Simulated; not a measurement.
The system is GdO.

```
Gd O
1.0
     3.11330    0.00000    0.00000
    -1.55665    2.69620    0.00000
     0.00000    0.00000    3.03843
Gd O
1 1
Cartesian
  0.0000 0.0000 0.0000
  1.5566 0.8987 1.5192
```

The cell comes from a database or a generator and needn't be the stable form of this composition.

Base run:

- Program: an electronic-structure code
- Functional: LDA
- Potentials or basis: built-in PAW
- Cutoff: 420 eV
- Density cutoff: 1680 eV
- k mesh: 10 × 10 × 9
- Occupations: fermi-dirac, width 0.05 eV
- Spin: collinear spin, ferromagnetic start
- Starting moments: [7.0, 0.0] μB

Its results: band gap on the k mesh none (metal or under the smearing width); pressure 16.7 GPa; net moment 6.96 μB per cell; site moments Gd +6.71; O -0.00 μB.

Task: The run is repeated on the same cell with these changes: hubbard terms from none to Gd f U = 6 eV; hubbard projectors from none to ortho-atomic (the default). What comes out?

Result: Band gap on the k mesh none (metal or under the smearing width); pressure 21.1 GPa; net moment 7.48 μB per cell; site moments Gd +7.01; O -0.01 μB.

Caveats: spin-orbit coupling is left out, which moves the levels of the heavy elements; a cell with one magnetic atom can't hold antiferromagnetic order, which such compounds often take; the PAW data sets come from PBE, with cores solved anew for the run's functional, which leaves a small shift of forces and pressure; without U or exact exchange the f levels are misplaced, which can close gaps and shift moments and volumes (some runs); the magnetic or orbital state may not be the lowest (some runs).

Not every run made on this cell is shown here.

Wall time of the runs with 2 atoms in the input: LDA+U band structure, 10 s; LDA band structure, 12 s. They ran on 2 threads of Arm Neoverse V1. Launch command: `dft run input.yaml --threads 2 --pin off --max-ram 5632MiB --backend cpu --events-out ev --progress --plain --runs-dir out`. Each time covers all that its run computed. The hosts were shared, and the program was a development build.
